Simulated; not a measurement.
# TaRh3: response to strain

TaRh3 is deformed so: zz strain of -1 %. What stress and forces result, by LAPW, PAW and all-electron datasets made for the crystal?

Method: DFT PBEsol, scalar-relativistic.

## Step 1: The system as given

Symmetry: Pm-3m, No. 221, cubic system. Conventional cell: a = 3.860 Å, b = 3.860 Å, c = 3.860 Å, α = 90.00°, β = 90.00°, γ = 90.00°. Ta (site symmetry m-3m) has 12 Rh at 2.73 Å as nearest neighbours. Around Rh (site symmetry 4/mmm) lie 8 Rh at 2.73 Å and 4 Ta at 2.73 Å.

Coordinates:

```xyz
4
Lattice="3.8600 0.0000 0.0000 0.0000 3.8600 0.0000 0.0000 0.0000 3.8600" Properties=species:S:1:pos:R:3 pbc="T T T"
Ta    0.0000    0.0000    0.0000
Rh    0.0000    1.9300    1.9300
Rh    1.9300    0.0000    1.9300
Rh    1.9300    1.9300    0.0000
```

Atoms are numbered in the order of the input: Ta1, Rh2, Rh3, Rh4.

## Step 2: The deformed structure

Space group Pm-3m before, P4/mmm after.

## Step 3: LAPW, all electrons

The input, input.yaml:

```yaml
crystal:
  lattice:
    - [3.86, 0.0, 0.0]
    - [0.0, 3.86, 0.0]
    - [0.0, 0.0, 3.8214]
  atoms:
    - { symbol: Ta, position: [0.0, 0.0, 0.0] }
    - { symbol: Rh, position: [0.0, 0.5, 0.5] }
    - { symbol: Rh, position: [0.5, 0.0, 0.5] }
    - { symbol: Rh, position: [0.5, 0.5, 0.0] }
kpoints:
  mp_grid: { grid: [9, 9, 9] }
  band_path:
    path:
      - [0.0, 0.0, 0.0]
      - [0.0, 0.5, 0.0]
      - [0.5, 0.5, 0.0]
      - [0.0, 0.0, 0.0]
      - [0.0, 0.0, 0.5]
      - [0.0, 0.5, 0.5]
      - [0.5, 0.5, 0.5]
      - [0.0, 0.0, 0.5]
      - [0.0, 0.5, 0.0]
    npoints: 5
scf:
  occupations: { method: fermi_dirac, width: 0.08 }
hamiltonian:
  xc: pbesol
  pseudopotentials: { kind: all_electron, lapw: { basis_error: 0.001 } }
output:
  forces: true
  stress: true
  eigenvalues: true
```

Started as:

```bash
$ dft run input.yaml --threads 1 --pin off --max-ram 4096MiB --backend cpu --events-out ev --progress --plain --runs-dir out
```

Log (excerpt; [...] marks lines left out):

```text
LAPW: plane waves up to 8.635 Å⁻¹, error target 1.0e-3 eV per atom; small_component_spin mean_spin; Rh in spheres of 1.329 Å, 27 of its electrons in bands, Dirac shells []; Ta in spheres of 1.387 Å, 43 of its electrons in bands, Dirac shells []
[...]
Pseudopotentials: kind: all_electron
Pseudopotential: Ta, LAPW, valence charge 43, Koelling and Harmon's equation, gaussian nucleus
Pseudopotential: Rh, LAPW, valence charge 27, Koelling and Harmon's equation, gaussian nucleus
Functional definition: PBEsol
[...]
Crystal: 4 atoms, lattice volume = 56.937 Å³
Basis set: ecut = 284.0722296166212 eV, 619 PW (Γ), exchange–correlation at level 2
Bands: 75, of which v1, the nominal top of the filled ones, is band 62 counted from 1 (61 counted from 0)
Symmetry: 16 space group operations
Space group: P4/mmm (ITA 123), of the structure as read, at distance tolerance 3.8e-5 Å
k-points: 75 of 729
[...]
SCF iter   1: F=—  HF=-814817.505852 eV  |F-HF|=—  |Δ(HF+E_count)|=         —  Δρ=4.81e-2  dr2=1.16e0  ethr=9.38e-4  ⟨swp⟩=2.2  Hψ=34820  notcnv=0
[...]
the basis was enlarged: its passes take 941.6 KiB over the memory plan, 1 of 1 planned eigensolver slots
[...]
SCF iter  12: F=-814815.402215 eV  HF=-814815.402215 eV  |F-HF|=5.27e-8  |Δ(HF+E_count)|=   4.82e-7  Δρ=9.85e-6  dr2=9.09e-8  ethr=1.55e-9  ⟨swp⟩=2.0  Hψ=16403  notcnv=0
[...]
NSCF: frozen V_eff on 41 k-points
SCF converged after 12 iterations
Free energy (F): -814815.402215 eV
[...]
E sigma→0 (E₀):  -814815.380960 eV
Entropy (-TS):   -0.042511 eV (-10.628 meV/atom)
Fermi energy:    25.778495 eV
[...]
--- Forces (eV/Å), atoms counted from 1 ---
  atom   1  Ta     0.00000000    -0.00000000     0.00000000
  atom   2  Rh    -0.00000000    -0.00000000     0.00000000
  atom   3  Rh    -0.00000000     0.00000000     0.00000000
  atom   4  Rh     0.00000000    -0.00000000     0.00000000
[...]
--- Stress (GPa, compression-positive) ---
       -0.867247      -0.000000      -0.000000
       -0.000000      -0.867247      -0.000000
       -0.000000      -0.000000       1.693507
  P = ⅓ Tr σ = -0.0137 GPa (-0.137 kbar)
--- Band table (eV; the first three rows and the last of 75) ---
[...]
```

Wall time 2 min (1 thread of Intel Xeon Platinum 8488C (Sapphire Rapids), shared host); peak memory 0.99 GiB.

This run gives: pressure -0.01 GPa; no gap.

## Step 4: Frozen-core PAW

The input, input.yaml:

```yaml
crystal:
  lattice:
    - [3.86, 0.0, 0.0]
    - [0.0, 3.86, 0.0]
    - [0.0, 0.0, 3.8214]
  atoms:
    - { symbol: Ta, position: [0.0, 0.0, 0.0] }
    - { symbol: Rh, position: [0.0, 0.5, 0.5] }
    - { symbol: Rh, position: [0.5, 0.0, 0.5] }
    - { symbol: Rh, position: [0.5, 0.5, 0.0] }
kpoints:
  mp_grid: { grid: [9, 9, 9] }
scf:
  occupations: { method: fermi_dirac, width: 0.08 }
hamiltonian:
  xc: pbesol
  pseudopotentials: { kind: paw }
output:
  forces: true
  stress: true
  eigenvalues: true
  efg: { contact_densities: true }
```

Started as:

```bash
$ dft run input.yaml --threads 1 --pin off --max-ram 4096MiB --backend cpu --events-out ev --progress --plain --runs-dir out
```

Log (excerpt; [...] marks lines left out):

```text
Rh, Ta: output.efg is read without spin–orbit coupling, which moves field gradients at and beside such atoms by some per cent and up to a factor of two; PAW files take it under magnetization.noncollinear and magnetization.spin_orbit
[...]
Pseudopotentials: kind: paw
Pseudopotential: Ta, paw, valence charge 13, recommended cutoff 420 eV (normal)
Pseudopotential: Rh, paw, valence charge 17, recommended cutoff 420 eV (normal)
[... 1 set-up line as earlier in the session ...]
[...]
Crystal: 4 atoms, lattice volume = 56.937 Å³
Basis set: ecut = 420 eV, 1125 PW (Γ), exchange–correlation on 54×54×54 points (8 copies of the dense FFT grid, shifted against one another)
Bands: 39, of which v1, the nominal top of the filled ones, is band 32 counted from 1 (31 counted from 0)
[... 2 set-up lines as earlier in the session ...]
k-points: 75 of 729
[...]
--- Stress (GPa, compression-positive) ---
       -1.004251      -0.000000      -0.000000
       -0.000000      -1.004251      -0.000000
       -0.000000      -0.000000       1.556290
  P = ⅓ Tr σ = -0.1507 GPa (-1.507 kbar)
--- PAW observables at the nuclei: V_zz in 10²¹ V/m², potentials from the cell's mean, atoms counted from 1 ---
  atom   1  Ta V_zz =    -0.024591   η = 0.0000   by run symmetry: allowed
            electrostatic potential = -14501.460963 V   contact ρ = 8144297.144247 e/Å³
  atom   2  Rh V_zz =    -3.069269   η = 0.1825   by run symmetry: allowed
            electrostatic potential = -7031.108202 V   contact ρ = 788688.666855 e/Å³
  atom   3  Rh V_zz =    -3.069269   η = 0.1825   by run symmetry: allowed
            electrostatic potential = -7031.108202 V   contact ρ = 788688.666855 e/Å³
  atom   4  Rh V_zz =    -3.090328   η = 0.0000   by run symmetry: allowed
            electrostatic potential = -7031.132991 V   contact ρ = 788688.262471 e/Å³
--- Band table (eV; the first three rows and the last of 75) ---
[...]
```

It took 8.1 s on 1 thread of Intel Xeon Platinum 8488C (Sapphire Rapids), shared host; peak memory 0.53 GiB.

This run gives: pressure -0.15 GPa; no gap; Vzz Ta1 -0.02 (η = 0.00), Rh2 -3.07 (η = 0.18), Rh4 -3.09 (η = 0.00) (10²¹ V/m²).

## Step 5: Datasets made for this crystal

Edit input.yaml of step 4 so:

```diff
@@ -16,3 +16,3 @@
   xc: pbesol
-  pseudopotentials: { kind: paw }
+  pseudopotentials: { kind: all_electron, datasets: crystal }
 output:
```

Started as:

```bash
$ dft run input.yaml --threads 1 --pin off --max-ram 4096MiB --backend cpu --events-out ev --progress --plain --runs-dir out
```

Log (excerpt; [...] marks lines left out):

```text
[...]
band count auto-derived: 41 (N_el = 64.0; filled up to band 32; 39 by the electrons, moments and atoms)
Rh, Ta: output.efg is read without spin–orbit coupling, which moves field gradients at and beside such atoms by some per cent and up to a factor of two; PAW files take it under magnetization.noncollinear and magnetization.spin_orbit
[...]
[... 1 set-up line as earlier in the session ...]
Pseudopotential: Ta, paw, valence charge 27, recommended cutoff 280 eV (normal), Koelling and Harmon's equation, gaussian nucleus
Pseudopotential: Rh, paw, valence charge 17, recommended cutoff 280 eV (normal), Koelling and Harmon's equation, gaussian nucleus
[... 1 set-up line as earlier in the session ...]
[...]
Crystal: 4 atoms, lattice volume = 56.937 Å³
Basis set: ecut = 280 eV, 619 PW (Γ), exchange–correlation on 48×48×48 points (8 copies of the dense FFT grid, shifted against one another)
[...]
       -0.866748      -0.000000      -0.000000
       -0.000000      -0.866748      -0.000000
       -0.000000      -0.000000       1.694149
  P = ⅓ Tr σ = -0.0131 GPa (-0.131 kbar)
  It holds what live shells' own plane waves past their cutoff add
--- PAW observables at the nuclei: V_zz in 10²¹ V/m², potentials from the cell's mean, atoms counted from 1 ---
  atom   1  Ta V_zz =    -0.021145   η = 0.0000   by run symmetry: allowed
            electrostatic potential = -14498.711199 V   contact ρ = 8140317.064257 e/Å³
  atom   2  Rh V_zz =    -3.032627   η = 0.1860   by run symmetry: allowed
            electrostatic potential = -7029.250660 V   contact ρ = 788710.627010 e/Å³
  atom   3  Rh V_zz =    -3.032627   η = 0.1860   by run symmetry: allowed
            electrostatic potential = -7029.250659 V   contact ρ = 788710.626998 e/Å³
  atom   4  Rh V_zz =    -3.049227   η = 0.0000   by run symmetry: allowed
            electrostatic potential = -7029.275140 V   contact ρ = 788710.225050 e/Å³
--- Band table (eV; the first three rows and the last of 75) ---
[...]
```

Run time: 76 s. Hardware: 1 thread of Intel Xeon Platinum 8488C (Sapphire Rapids), shared host; peak memory 1.6 GiB.

This run gives: pressure -0.01 GPa; no gap; Vzz Ta1 -0.02 (η = 0.00), Rh2 -3.03 (η = 0.19), Rh4 -3.05 (η = 0.00) (10²¹ V/m²).

## Step 6: Side by side

Stress (GPa, compression positive):

| method | xx | yy | zz | yz | xz | xy |
| --- | --- | --- | --- | --- | --- | --- |
| LAPW | -0.87 | -0.87 | 1.69 | 0.00 | 0.00 | 0.00 |
| PAW | -1.00 | -1.00 | 1.56 | 0.00 | 0.00 | 0.00 |
| crystal datasets | -0.87 | -0.87 | 1.69 | 0.00 | 0.00 | 0.00 |

| method | pressure (GPa) | Vzz Ta1 (10²¹ V/m²) | Vzz Rh2 (10²¹ V/m²) | Vzz Rh4 (10²¹ V/m²) | SCF cycles, all passes |
| --- | --- | --- | --- | --- | --- |
| LAPW | -0.01 | – | – | – | 12 |
| PAW | -0.15 | -0.02 | -3.07 | -3.09 | 6 |
| crystal datasets | -0.01 | -0.02 | -3.03 | -3.05 | 12 |

## Step 7: Summary of results

```
                                 quantity                                              value
                                 pressure  LAPW -0.01, PAW -0.15, crystal datasets -0.01 GPa
largest shear or deviatoric stress (LAPW)                                           1.71 GPa
```

What this shows: The largest part of the stress beyond the pressure is 1.71 GPa in size, in the zz component; the atoms are carried along and not relaxed. No run of the undeformed cell stands beside it, so the pressure holds what the given cell had before the change. PAW: stress within 0.14 GPa of LAPW. Crystal datasets: stress within 0.01 GPa of LAPW. Spin-orbit coupling is left out, though the cell holds Ta; in elements this heavy it can shift bands and gaps by tenths of an eV.
